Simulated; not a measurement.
# C2H7BO: atomisation energy from a Python script

Aim: an atomisation energy, for C2H7BO, run from a script. SMILES: CB(C)O.

Program: an electronic-structure code through its Python package. Level of theory: B3LYP+D3(BJ)/pcseg-2. These are calculated values, not measurements.

## 1. Starting point

Bond lengths: C1–B2 1.546 Å, B2–C3 1.564 Å, B2–O4 1.423 Å, C1–H5 1.164 Å, C1–H6 1.155 Å, C1–H7 1.106 Å, C3–H8 1.091 Å, C3–H9 1.151 Å, C3–H10 1.124 Å, O4–H11 1.079 Å. Angles (14 of 16 angles, heavy atoms first): C1–B2–C3 119.2°, C1–B2–O4 121.2°, C3–B2–O4 119.5°, B2–C1–H5 110.0°, B2–C1–H6 111.0°, B2–C1–H7 114.2°, B2–C3–H8 112.2°, B2–C3–H9 111.1°, B2–C3–H10 112.3°, B2–O4–H11 102.2°, H5–C1–H6 104.2°, H5–C1–H7 108.5°, H6–C1–H7 108.3°, H8–C3–H9 105.7°.

The script holds or builds the structure itself.

## 2. The code

tae.py

```python
"""Atomisation energy of C2H7BO at the given geometry."""

from collections import Counter
import logging
import sys

import dft

logging.basicConfig(stream=sys.stdout, format="%(levelname)s:%(name)s:%(message)s")
log = logging.getLogger("run")
log.setLevel(logging.INFO)


def total_energy(molecule, charge=0, unpaired=0):
    calc = molecule.calculation().basis(gaussian="pcseg-2").functional("B3LYP", dispersion="d3bj")
    if charge:
        calc = calc.charge(charge)
    if unpaired:
        calc = calc.spin("collinear", total=unpaired)
    return calc.run(threads=1).report["free_energy_ev"]

GEOMETRY = """
C    -0.04560    1.24600   -0.60300
B    -0.10300   -0.26800   -0.29470
C     0.53740   -0.80150    1.02900
O    -0.63660   -1.19200   -1.23680
H    -0.59700    1.47030   -1.60280
H    -0.63140    1.85260    0.18670
H     0.97950    1.65670   -0.66720
H     0.51320   -1.89030    1.08790
H     1.64890   -0.51070    1.09850
H     0.06490   -0.34930    1.94320
H    -1.66490   -1.27080   -0.92020
"""

geometry = dft.Crystal.molecule()
for line in GEOMETRY.strip().splitlines():
    symbol, *xyz = line.split()
    geometry = geometry.atom(symbol, [float(v) for v in xyz])

# unpaired electrons of the ground-state atoms
unpaired = {"C": 2, "B": 1, "O": 2, "H": 1}
counts = Counter(site.symbol for site in geometry.cartesian_sites)
atom_energy = {s: total_energy(dft.Crystal.molecule().atom(s, (0, 0, 0)), 0, unpaired[s]) for s in counts}
whole = total_energy(geometry, 0, 0)
for s, e in atom_energy.items():
    log.info(f"{s:2s} x{counts[s]}  {e:14.5f} eV")
log.info(f"C2H7BO: {whole:.5f} eV")
split = sum(counts[s] * e for s, e in atom_energy.items()) - whole
log.info(f"atomisation energy (no zero-point term): {96.485332 * split:.1f} kJ/mol, {split / sum(counts.values()):.3f} eV an atom")
```

## 3. What the engine is handed

The package turns the script's settings into the engine's input (first run):

```yaml
crystal:
  periodic: [false, false, false]
  atoms:
    - { symbol: C, position_ang: [0.0, 0.0, 0.0] }
basis:
  gaussian:
    orbitals: pcseg-2
hamiltonian:
  xc: b3lyp
  dispersion: d3bj
magnetization:
  spin_polarized: true
  initial_magnetization: 2.0
```

## 4. Running it

Started as:

```console
$ python tae.py
```

Standard output:

```text
INFO:run:C  x2     -1030.19959 eV
INFO:run:B  x1      -671.13660 eV
INFO:run:O  x1     -2043.45022 eV
INFO:run:H  x7       -13.67026 eV
INFO:run:C2H7BO: -4915.08950 eV
INFO:run:atomisation energy (no zero-point term): 4285.1 kJ/mol, 4.037 eV an atom
```

It took 7.7 s on 1 thread of Arm Neoverse V1, shared host; peak memory 0.47 GiB.

## 5. Inputs of later runs

The engine's inputs for some of the other runs:

Run 3, against run 1:

```diff
@@ -4 +4 @@
-    - { symbol: C, position_ang: [0.0, 0.0, 0.0] }
+    - { symbol: O, position_ang: [0.0, 0.0, 0.0] }
```

Run 4, against run 1:

```diff
@@ -4 +4 @@
-    - { symbol: C, position_ang: [0.0, 0.0, 0.0] }
+    - { symbol: H, position_ang: [0.0, 0.0, 0.0] }
@@ -13 +13 @@
-  initial_magnetization: 2.0
+  initial_magnetization: 1.0
```

Run 5, against run 1:

```diff
@@ -4 +4,11 @@
-    - { symbol: C, position_ang: [0.0, 0.0, 0.0] }
+    - { symbol: C, position_ang: [-0.0456, 1.246, -0.603] }
+    - { symbol: B, position_ang: [-0.103, -0.268, -0.2947] }
+    - { symbol: C, position_ang: [0.5374, -0.8015, 1.029] }
+    - { symbol: O, position_ang: [-0.6366, -1.192, -1.2368] }
+    - { symbol: H, position_ang: [-0.597, 1.4703, -1.6028] }
+    - { symbol: H, position_ang: [-0.6314, 1.8526, 0.1867] }
+    - { symbol: H, position_ang: [0.9795, 1.6567, -0.6672] }
+    - { symbol: H, position_ang: [0.5132, -1.8903, 1.0879] }
+    - { symbol: H, position_ang: [1.6489, -0.5107, 1.0985] }
+    - { symbol: H, position_ang: [0.0649, -0.3493, 1.9432] }
+    - { symbol: H, position_ang: [-1.6649, -1.2708, -0.9202] }
@@ -11,3 +20,0 @@
-magnetization:
-  spin_polarized: true
-  initial_magnetization: 2.0
```

## 6. The runs side by side

The 5 runs, in the order started:

```csv
run,system,unpaired or total moment,energy (eV),<S²>,SCF cycles,CPU time (s)
1,C,2,-1030.1996,2.00,11,0.16
2,B,1,-671.1366,0.75,11,0.18
3,O,2,-2043.4502,2.00,12,0.17
4,H,1,-13.6703,0.75,8,0.06
5,C2H7BO,not set,-4915.0895,0.00,18,6.6
```

Totals carry meaning only in balanced differences at one level of theory.

## 7. Summary of results

| quantity | value |
| --- | --- |
| atomisation energy, no zero point | 4285.1 kJ/mol |
| runs compared | 5 |

Zero-point motion and spin-orbit terms of the atoms are left out, and both would lower it. 4285.1 kJ/mol from the electronic energies, without the zero-point term. Reading the output:
- The geometry is a force-field or estimated start, not a minimum of this method, and the basis set is short of its limit. All parts are taken at fixed geometry, without zero-point energy.
- b3lyp holds the VWN-RPA fit, as in Gaussian; the form of ORCA and Turbomole is b3lyp5.
